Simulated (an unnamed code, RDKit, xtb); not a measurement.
**Solving GaSiOF2, step by step**

Given the formula GaSiOF2 (odd number of electrons) and nothing else, which arrangement of the atoms is the most stable in the gas at 298.15 K, and what are its properties?

The funnel: GFN2-xTB relaxations, single points with a density functional, relaxations at B3LYP-D3(BJ)/def2-SVP, harmonic vibrations, and a last energy at a higher level. All values are calculated.

5 further runs of the same task are left out: 5 set aside as unsound or not needed.

## 1. Possible bonding patterns

A program enumerates the bonding patterns with one Lewis structure each (two rings at most, one unusual centre or charged pair), with their diastereomers. O–O, O–halogen and N–halogen bonds and N–N–N chains are not drawn. That gives 10 candidates.

```tsv
label	SMILES	spin
c090	F[Si]1[O][Ga]1[F]	doublet
c300	[O][Si](F)(F)[Ga]	doublet
c389	F[Si]1(F)[O][Ga]1	doublet
c482	[O-][Ga+][Si](F)F	doublet
c492	F[Si][O][Ga][F]	doublet
c513	O=[Si][Ga]([F])[F]	doublet
c589	O=[Si](F)[Ga][F]	doublet
c882	[O][Ga]([F])[Si]F	doublet
c931	F[Si](F)[O][Ga]	doublet
c933	[F][Ga-]1([F])[O+]=[Si]1	doublet
```

Candidates are built by distance geometry, with a force field where one applies, in up to four conformers (letters a to d). 16 starts with atoms placed at random are added, to find patterns that the rules miss.

## 2. First filter: tight binding

All 47 starts are relaxed the same way. One of them, c389b (enumerated, embedded by distance geometry and UFF), in full:

The input, start.xyz:

```xyz
5
c389b
F     -0.070036     0.417407    -1.167854
F      1.084863     0.537526    -3.336104
Ga     1.597920    -0.683278     0.445573
O      2.410898     0.636569    -0.972218
Si     1.129743     0.121100    -1.604659
```

Started as:

```bash
xtb start.xyz --gfn 2 --opt --uhf 1
```

Standard output (excerpt; [...] marks lines left out):

```text
* xtb version 6.7.1
[...]
          :  # basis functions                  32          :
[...]
          :  # electrons                        27          :
[...]
          :  Hamiltonian                  GFN2-xTB          :
[...]
          :  net charge                          0          :
          :  unpaired electrons                  1          :
[...]
   *** convergence criteria satisfied after 12 iterations ***
[...]
   *** GEOMETRY OPTIMIZATION CONVERGED AFTER 30 ITERATIONS ***
[...]
   *** convergence criteria satisfied after 3 iterations ***
[...]
         ::                     SUMMARY                     ::
         :::::::::::::::::::::::::::::::::::::::::::::::::::::
         :: total energy             -16.646913024411 Eh    ::
         :: gradient norm              0.000332207152 Eh/a0 ::
         :: HOMO-LUMO gap              3.554270680183 eV    ::
         ::.................................................::
         :: SCC energy               -16.689250130627 Eh    ::
         :: -> isotropic ES            0.066751246366 Eh    ::
         :: -> anisotropic ES         -0.000918780407 Eh    ::
         :: -> anisotropic XC         -0.003419753663 Eh    ::
         :: -> dispersion             -0.003476309995 Eh    ::
         :: repulsion energy           0.042337106216 Eh    ::
         :: add. restraining           0.000000000000 Eh    ::
         :: total charge              -0.000000000000 e     ::
         :::::::::::::::::::::::::::::::::::::::::::::::::::::
[...]
        14        1.0000           -0.3124655              -8.5026 (HOMO)
        15                         -0.1818484              -4.9483 (LUMO)
[...]
     #   Z          covCN         q      C6AA      α(0)
     1   9 F        0.705    -0.263    11.916     4.076
     2   9 F        0.705    -0.263    11.914     4.076
     3  31 Ga       0.784     0.414   318.434    45.647
     4   8 O        1.523    -0.478    22.518     6.400
     5  14 Si       2.211     0.589   174.513    28.292
[...]
     #   Z sym  total        # sym  WBO       # sym  WBO       # sym  WBO
 ---------------------------------------------------------------------------
     1   9 F    1.191 --     5 Si   1.083
     2   9 F    1.191 --     5 Si   1.083
     3  31 Ga   1.099 --     4 O    0.975     5 Si   0.100
     4   8 O    2.309 --     5 Si   1.236     3 Ga   0.975
     5  14 Si   3.502 --     4 O    1.236     2 F    1.083     1 F    1.083
                             3 Ga   0.100
 ---------------------------------------------------------------------------
[...]
molecular dipole:
                 x           y           z       tot (Debye)
 q only:        1.054      -0.656       1.307
   full:        1.085      -0.464       1.461       4.773
molecular quadrupole (traceless):
[...]
          | TOTAL ENERGY              -16.646913024411 Eh   |
          | GRADIENT NORM               0.000332207152 Eh/α |
          | HOMO-LUMO GAP               3.554270680183 eV   |
           -------------------------------------------------
[...]
```

## 3. What the search left

47 of the 47 relaxations converged; 31 ended on a minimum already found. 16 distinct structures remain:

```tsv
label	start	SMILES after	spin	energy (kcal/mol)	note
c911	random and drawn	F[Si](F)[O][Ga]	doublet	0.0	
c701	random and drawn	[F][Si][O][Ga][F] ‡	doublet	3.2	
c090b	drawn	[F][Si][O][Ga][F] ‡	doublet	3.3	bonds changed
c090a	drawn	[F][Si][O][Ga][F] ‡	doublet	4.3	bonds changed
c638	random	[F][Ga][F].[O][Si] ‡	doublet	7.2	loosely bound
c513a	drawn and random	O=[Si][Ga]([F])[F]	doublet	7.4	
c052	random and drawn	O=[Si](F)[Ga][F]	doublet	7.8	
c576	random	[F][Ga]([F])[O][Si] ‡	doublet	7.8	
c090c	drawn	O=[Si](F)[Ga][F]	doublet	11.0	bonds changed
c589a	drawn	O=[Si](F)[Ga][F]	doublet	11.1	
c300a	drawn	[O][Si]1([F])[F][Ga]1 ‡	doublet	17.0	
c882a	drawn	[O][Ga][Si]([F])[F] ‡	doublet	52.7	bonds changed
c482d	drawn	[O][Ga][Si]([F])[F] ‡	doublet	52.7	
c482a	drawn	[O][Ga][Si]([F])[F] ‡	doublet	52.8	
c570	random	F[O][Ga][Si]F	doublet	124.0	
c442	random	F[O][Ga][Si]F	doublet	130.4
```

‡ marks the bonded skeleton alone, with all bonds drawn single: no Lewis structure was assigned that passes a check against the bond lengths.

GFN2-xTB has no spin polarisation, so it can't rank spin states and is rough for open shells.

## 4. Screening with a density functional

A choice of the minima (the low ones first, few conformers of a pattern, up to a cap) and the lowest that fell apart get a single point at r2SCAN-D4/def2-SVP on the tight-binding geometry, and one at HF/STO-3G for comparison. Within 30 kcal/mol but not screened, among others: c090a, c589a. The first, c911:

The input, input.yaml:

```yaml
crystal:
  periodic: [false, false, false]
  atoms:
    - {symbol: F, position_ang: [1.898296, 0.974106, 0.036715]}
    - {symbol: F, position_ang: [0.280532, 1.320045, -1.774588]}
    - {symbol: Ga, position_ang: [-1.494706, -1.132270, 0.995147]}
    - {symbol: O, position_ang: [-0.138220, -0.670700, -0.122795]}
    - {symbol: Si, position_ang: [0.970297, 0.109609, -0.960679]}
basis:
  gaussian:
    orbitals: def2-SVP
magnetization:
  spin_polarized: true
  initial_magnetization: 1
hamiltonian:
  xc: {name: r2SCAN}
  dispersion: d4
scf:
  lower_state_search: "off"
output: {orbitals: {seedname: orbitals}}
```

Started as:

```bash
dft run input.yaml --threads 2 --pin off --max-ram 4350MiB --events-out events.jsonl --progress --plain --runs-dir runs
```

Standard output (excerpt; [...] marks lines left out):

```text
Warning: RAYON_NUM_THREADS=2 ignored (pool sized by the plan → 2); use --threads N
Functional definition: r2SCAN
  name "r2SCAN"
[...]
990 factors; their error is unknown
[...]
mean field -67721.22167216 eV, -2488.7089933590 hartree, gradient 1.6e-6 eV, S^2 0.752167; 0 other end points of the search recorded, 0 dependent functions left out
reference -67721.22168592 eV, -2488.7089938649 hartree; 36, 35 occupied and 56, 57 virtual orbitals, 990 factors
Total energy: -67721.25410075 eV, -2488.7101850880 hartree
Checks for a lower state left out: stability, starts, cluster_reference, orbital_swaps, neighbouring_geometries, increment
```

Run time: 2.2 s. Hardware: 2 threads of Intel Xeon Platinum 8488C (Sapphire Rapids), shared host.

Relative energies in kcal/mol, each column from its lowest structure that stays in one piece:

```tsv
label	SMILES	spin	GFN2-xTB	HF/STO-3G	r2SCAN-D4/def2-SVP
c911	F[Si](F)[O][Ga]	doublet	0.0	0.0	0.0
c090b	[F][Si][O][Ga][F] ‡	doublet	3.3	21.2	37.0
c701	[F][Si][O][Ga][F] ‡	doublet	3.2	21.0	37.2
c300a	[O][Si]1([F])[F][Ga]1 ‡	doublet	17.0	63.1	45.3
c638	[F][Ga][F].[O][Si] ‡	doublet	7.2	38.4	56.5
c052	O=[Si](F)[Ga][F]	doublet	7.8	66.6	58.6
c090c	O=[Si](F)[Ga][F]	doublet	11.0	61.6	59.9
c576	[F][Ga]([F])[O][Si] ‡	doublet	7.8	75.7	62.3
c513a	O=[Si][Ga]([F])[F]	doublet	7.4	82.6	69.8
```

‡ marks the bonded skeleton alone, with all bonds drawn single: no Lewis structure was assigned that passes a check against the bond lengths.

Measured from c911, GFN2-xTB misplaces c513a by 62 kcal/mol against r2SCAN-D4/def2-SVP, so minima dropped on its energies alone could hide the lowest isomer.

## 5. A second chance for lost patterns

Some ordinary bonding patterns rearranged or fell apart under GFN2-xTB. Their starts are relaxed at r2SCAN-D4/def2-SVP instead (label ending in r). The first, c090ar:

The input, input.yaml:

```yaml
crystal:
  periodic: [false, false, false]
  atoms:
    - {symbol: F, position_ang: [-0.631360, 1.077590, -3.091363]}
    - {symbol: F, position_ang: [2.783785, -0.901167, 0.783805]}
    - {symbol: Ga, position_ang: [1.619954, -0.071803, -0.350185]}
    - {symbol: O, position_ang: [2.004687, 0.432943, -1.981747]}
    - {symbol: Si, position_ang: [0.443895, 1.133396, -1.757005]}
basis:
  gaussian: {orbitals: def2-SVP}
magnetization: {spin_polarized: true, initial_magnetization: 1}
hamiltonian: {xc: {name: r2SCAN}, dispersion: d4}
relax: {f_tol: 0.01}
output: {orbitals: {seedname: orbitals}}
```

Started as:

```bash
dft run input.yaml --threads 2 --pin off --max-ram 4350MiB --events-out events.jsonl --progress --plain --runs-dir runs
```

Standard output (excerpt; [...] marks lines left out):

```text
Warning: RAYON_NUM_THREADS=2 ignored (pool sized by the plan → 2); use --threads N
[...]
[... 2 set-up lines as earlier in the session ...]
[...]
990 factors; their error is unknown
[...]
mean field -67718.67129040 eV, -2488.6152685582 hartree, gradient 5.6e-5 eV, S^2 0.769150; 0 other end points of the search recorded, 0 dependent functions left out
[...]
reference -67718.67130417 eV, -2488.6152690643 hartree; 36, 35 occupied and 56, 57 virtual orbitals, 990 factors
relax step   1: F+E_penalty+E_count = -67718.69885023 eV  Δ(F+E_penalty+E_count) = +0.000e0 eV  max|allowed force component| = 4.920e0 eV/Å  Δτ_max = 0.0000 Å  (36 SCF iters, accepted)
[...]
relax step  12: F+E_penalty+E_count = -67719.92161905 eV  Δ(F+E_penalty+E_count) = -1.839e-2 eV  max|allowed force component| = 5.882e-2 eV/Å  Δτ_max = 0.1831 Å  (45 SCF iters, accepted)
[...]
relax step  47: F+E_penalty+E_count = -67720.11237494 eV  Δ(F+E_penalty+E_count) = -5.264e-5 eV  max|allowed force component| = 1.901e-3 eV/Å  Δτ_max = 0.0044 Å  (38 SCF iters, accepted)
990 factors; their error is unknown
[...]
mean field -67720.08250582 eV, -2488.6671297682 hartree, gradient 7.6e-5 eV, S^2 0.753206; 1 other end points of the search recorded, 0 dependent functions left out
[...]
reference -67720.08252024 eV, -2488.6671302983 hartree; 36, 35 occupied and 56, 57 virtual orbitals, 990 factors
Total energy: -67720.11238936 eV, -2488.6682279683 hartree
Atom 0 at     0.249118    -0.135616    -2.228856 Å, force    -0.000378    -0.000748    -0.000199 eV/Å
Atom 1 at     2.499834    -1.180756    -0.460739 Å, force    -0.000510     0.000379     0.000432 eV/Å
Atom 2 at     1.157828    -0.074669    -0.178033 Å, force     0.000539    -0.001901     0.000838 eV/Å
Atom 3 at     1.465380     1.589538    -1.012293 Å, force     0.000095     0.001060    -0.001365 eV/Å
Atom 4 at     0.848801     1.472461    -2.516573 Å, force     0.000253     0.001210     0.000293 eV/Å
Dipole moment:    -0.382511     0.241230    -0.005916 e Å
```

It took 3.1 min on 2 threads of Intel Xeon Platinum 8488C (Sapphire Rapids), shared host.

Energies at r2SCAN-D4/def2-SVP after that relaxation, from the lowest structure of the screen (which was not relaxed at this level):

```tsv
label	SMILES	spin	energy (kcal/mol)
c090ar	[F][Ga]1[O][Si][F]1 ‡	doublet	26.3
```

‡ marks the bonded skeleton alone, with all bonds drawn single: no Lewis structure was assigned that passes a check against the bond lengths.

## 6. Refinement at B3LYP-D3(BJ)/def2-SVP

3 candidates are relaxed at B3LYP-D3(BJ)/def2-SVP (chosen among the lowest in one piece). The first, c911:

The input, input.yaml:

```yaml
crystal:
  periodic: [false, false, false]
  atoms:
    - symbol: F
      position_ang: [1.898296, 0.974106, 0.036715]
    - symbol: F
      position_ang: [0.280532, 1.320045, -1.774588]
    - symbol: Ga
      position_ang: [-1.494706, -1.132270, 0.995147]
    - symbol: O
      position_ang: [-0.138220, -0.670700, -0.122795]
    - symbol: Si
      position_ang: [0.970297, 0.109609, -0.960679]
basis:
  gaussian: {orbitals: def2-SVP}
total_charge: 0
magnetization: {spin_polarized: true, initial_magnetization: 1}
hamiltonian: {xc: {name: B3LYP}, dispersion: d3bj}
relax: {f_tol: 0.003}
```

Started as:

```bash
dft run input.yaml --threads 2 --pin off --max-ram 4350MiB --events-out events.jsonl --progress --plain --runs-dir runs
```

Standard output (excerpt; [...] marks lines left out):

```text
Warning: RAYON_NUM_THREADS=2 ignored (pool sized by the plan → 2); use --threads N
[...]
Functional definition: B3LYP
  name "B3LYP"
[...]
917 factors; integrals over basis functions are off by at most 3.1e-4 eV
[...]
mean field -67727.12141163 eV, -2488.9258047858 hartree, gradient 2.6e-5 eV, S^2 0.751249; 0 other end points of the search recorded, 0 dependent functions left out
[...]
reference -67727.12163038 eV, -2488.9258128246 hartree; 36, 35 occupied and 56, 57 virtual orbitals, 917 factors
relax step   1: F+E_penalty+E_count = -67727.34619517 eV  Δ(F+E_penalty+E_count) = +0.000e0 eV  max|allowed force component| = 7.476e-1 eV/Å  Δτ_max = 0.0000 Å  (31 SCF iters, accepted)
[...]
relax step   7: F+E_penalty+E_count = -67727.43154070 eV  Δ(F+E_penalty+E_count) = -7.473e-6 eV  max|allowed force component| = 3.732e-2 eV/Å  Δτ_max = 0.0065 Å  (31 SCF iters, accepted)
[...]
relax step   8: F+E_penalty+E_count = -67727.43157742 eV  Δ(F+E_penalty+E_count) = -3.672e-5 eV  max|allowed force component| = 7.165e-4 eV/Å  Δτ_max = 0.0103 Å  (31 SCF iters, accepted)
917 factors; integrals over basis functions are off by at most 3.3e-4 eV
[...]
mean field -67727.21125230 eV, -2488.9291063693 hartree, gradient 6.0e-5 eV, S^2 0.751291; 1 other end points of the search recorded, 0 dependent functions left out
[...]
reference -67727.21147230 eV, -2488.9291144543 hartree; 36, 35 occupied and 56, 57 virtual orbitals, 917 factors
Total energy: -67727.43179742 eV, -2488.9372112533 hartree
Atom 0 at     1.976877     0.954429     0.051582 Å, force     0.000498     0.000059     0.000717 eV/Å
Atom 1 at     0.274354     1.320140    -1.858050 Å, force    -0.000475     0.000342    -0.000606 eV/Å
Atom 2 at    -1.528527    -1.214561     1.010738 Å, force     0.000494     0.000316    -0.000343 eV/Å
Atom 3 at    -0.172429    -0.620714    -0.082742 Å, force     0.000054    -0.000078     0.000050 eV/Å
Atom 4 at     0.965924     0.161495    -0.947728 Å, force    -0.000571    -0.000639     0.000183 eV/Å
Dipole moment:    -0.368396    -0.463764     0.239215 e Å
```

Wall time 31 s (2 threads of Intel Xeon Platinum 8488C (Sapphire Rapids), shared host).

Energy change by step (eV): 0.0000, -0.0650, -0.0841, -0.0851, -0.0853, -0.0853, -0.0853, -0.0854.

After the run. Bond lengths: Ga3–O4 1.840 Å, F1–Si5 1.628 Å, F2–Si5 1.628 Å, O4–Si5 1.630 Å. Angles: Ga3–O4–Si5 170.0°, F1–Si5–F2 105.1°, F1–Si5–O4 110.0°, F2–Si5–O4 110.0°.

## 7. After refinement

```tsv
label	spin	r2SCAN-D4/def2-SVP (kcal/mol)	B3LYP-D3(BJ)/def2-SVP, relaxed (kcal/mol)	time	note
c911	doublet	0.0	0.0	31 s	
c090b	doublet	37.0	29.7	54 s	same minimum as c090ar
c090ar	doublet	26.3	29.7	61 s	rearranged to F[Si][O][Ga][F]
```

c911: Bond lengths: Ga3–O4 1.840 Å, F1–Si5 1.628 Å, F2–Si5 1.628 Å, O4–Si5 1.630 Å. Angles: Ga3–O4–Si5 170.0°, F1–Si5–F2 105.1°, F1–Si5–O4 110.0°, F2–Si5–O4 110.0°.

c090b: Bond lengths: F2–Ga3 1.770 Å, Ga3–O4 1.848 Å, F1–Si5 1.664 Å, O4–Si5 1.648 Å. Angles: F2–Ga3–O4 113.9°, Ga3–O4–Si5 126.1°, F1–Si5–O4 99.3°.

c090ar: Bond lengths: F2–Ga3 1.770 Å, Ga3–O4 1.848 Å, F1–Si5 1.664 Å, O4–Si5 1.648 Å. Angles: F2–Ga3–O4 113.9°, Ga3–O4–Si5 126.1°, F1–Si5–O4 99.3°.

## 8. Are they minima? Harmonic frequencies

The lowest few in one piece go on as finalists. Harmonic vibrations at B3LYP-D3(BJ)/def2-SVP test each finalist and give the zero-point energy and the thermal terms. The first, c911:

The input, input.yaml:

```yaml
crystal:
  periodic: [false, false, false]
  atoms:
    - {symbol: F, position_ang: [1.976877, 0.954429, 0.051582]}
    - {symbol: F, position_ang: [0.274354, 1.320140, -1.858050]}
    - {symbol: Ga, position_ang: [-1.528527, -1.214561, 1.010738]}
    - {symbol: O, position_ang: [-0.172429, -0.620714, -0.082742]}
    - {symbol: Si, position_ang: [0.965924, 0.161495, -0.947728]}
basis:
  gaussian: {orbitals: def2-SVP}
scf: {lower_state_search: off}
hamiltonian: {xc: {name: B3LYP}, dispersion: d3bj}
phonons: {}
magnetization: {spin_polarized: true, initial_magnetization: 1}
```

Started as:

```bash
dft run input.yaml --threads 2 --pin off --max-ram 4350MiB --events-out events.jsonl --progress --plain --runs-dir runs
```

Standard output (excerpt; [...] marks lines left out):

```text
Warning: RAYON_NUM_THREADS=2 ignored (pool sized by the plan → 2); use --threads N
[... 2 set-up lines as earlier in the session ...]
[...]
920 factors; integrals over basis functions are off by at most 3.0e-4 eV
[...]
mean field -67727.21125279 eV, -2488.9291063874 hartree, gradient 4.3e-6 eV, S^2 0.751291; 0 other end points of the search recorded, 0 dependent functions left out
[...]
reference -67727.21147279 eV, -2488.9291144723 hartree; 36, 35 occupied and 56, 57 virtual orbitals, 920 factors
[...]
920 factors; integrals over basis functions are off by at most 3.0e-4 eV
mean field -67727.21124081 eV, -2488.9291059470 hartree, gradient 1.5e-6 eV, S^2 0.751292; 0 other end points of the search recorded, 0 dependent functions left out
[...]
reference -67727.21146080 eV, -2488.9291140316 hartree; 36, 35 occupied and 56, 57 virtual orbitals, 920 factors
[...]
mean field -67727.21117145 eV, -2488.9291033982 hartree, gradient 1.2e-6 eV, S^2 0.751294; 0 other end points of the search recorded, 0 dependent functions left out
[...]
reference -67727.21139145 eV, -2488.9291114831 hartree; 36, 35 occupied and 56, 57 virtual orbitals, 920 factors
Total energy: -67727.43179791 eV, -2488.9372112710 hartree
Atom 0 at     1.976877     0.954429     0.051582 Å, force     0.000495     0.000046     0.000712 eV/Å
Atom 1 at     0.274354     1.320140    -1.858050 Å, force    -0.000479     0.000339    -0.000613 eV/Å
Atom 2 at    -1.528527    -1.214561     1.010738 Å, force     0.000493     0.000316    -0.000343 eV/Å
Atom 3 at    -0.172429    -0.620714    -0.082742 Å, force     0.000061    -0.000077     0.000046 eV/Å
Atom 4 at     0.965924     0.161495    -0.947728 Å, force    -0.000569    -0.000624     0.000198 eV/Å
Dipole moment:    -0.368397    -0.463765     0.239215 e Å
Vibrations: 27.31 40.68 254.15 294.36 364.68 451.02 833.65 911.36 1020.86 cm⁻¹, zero-point energy 0.260247 eV
Checks for a lower state left out: stability, starts, cluster_reference, orbital_swaps, neighbouring_geometries, increment
```

It took 56 s on 2 threads of Intel Xeon Platinum 8488C (Sapphire Rapids), shared host.

## 9. Thermal terms of the finalists

At 298.15 K and 1 atm, ideal gas, rigid rotor and harmonic oscillator:

```tsv
label	SMILES	spin	point group	lowest mode (cm⁻¹)	zero-point (kcal/mol)	G − E (kcal/mol)
c911	F[Si](F)[O][Ga]	doublet	Cs	27	6.0	-15.5
c090ar	F[Si][O][Ga][F]	doublet	C1	22	5.2	-17.1
```

Chiral structures get −RT ln 2 for their mirror image.

## 10. Last filter: a higher level

Each finalist gets a single point at CCSD(T)/def2-SVP + MP2/def2-TZVPP - MP2/def2-SVP.

c911, CCSD(T)/def2-SVP:

input.yaml, as its differences from that of step 8:

```diff
@@ -9,6 +9,12 @@
 basis:
-  gaussian: {orbitals: def2-SVP}
-scf: {lower_state_search: off}
-hamiltonian: {xc: {name: B3LYP}, dispersion: d3bj}
-phonons: {}
-magnetization: {spin_polarized: true, initial_magnetization: 1}
+  gaussian:
+    orbitals: def2-SVP
+total_charge: 0
+magnetization:
+  spin_polarized: true
+  initial_magnetization: 1
+correlation:
+  method: ccsd_t
+  frozen_orbitals: {F: 1, O: 1, Ga: 9, Si: 5}
+scf:
+  omitted_lower_state_checks: [cluster_reference]
```

Started as:

```bash
dft run input.yaml --threads 2 --pin off --max-ram 4350MiB --events-out events.jsonl --progress --plain --runs-dir runs
```

Standard output (excerpt; [...] marks lines left out):

```text
Warning: RAYON_NUM_THREADS=2 ignored (pool sized by the plan → 2); use --threads N
Functional definition: HF
  name "HF"
[...]
867 factors; integrals over basis functions are off by at most 4.4e-4 eV
[...]
mean field -67634.98179076 eV, -2485.5397361730 hartree, gradient 1.7e-6 eV, S^2 0.752946; 4 other end points of the search recorded, 0 dependent functions left out
17 core orbitals not correlated: weight in the atoms' cores, before any rotation towards them, 1.000 or more for the frozen orbitals, at most 0.000 for the correlated occupied ones
reference -67634.98179076 eV, -2485.5397361730 hartree; 19, 18 occupied and 56, 57 virtual orbitals, 867 factors
second order -22.04957711 eV of doubles, -0.00000000 eV of singles
cycle   1  -21.36285417 eV  change    6.9e-1 eV  update   1.3e-1
[...]
cycle  11  -22.12921694 eV  change    2.1e-5 eV  update   3.1e-5
perturbative correction -0.51590747 eV, -0.0189592499 hartree
Total energy: -67657.62691516 eV, -2486.3719291457 hartree
Checks for a lower state left out: cluster_reference
```

It took 18 s on 2 threads of Intel Xeon Platinum 8488C (Sapphire Rapids), shared host; peak memory 0.67 GiB.

(Continued in part 2 of 2.)
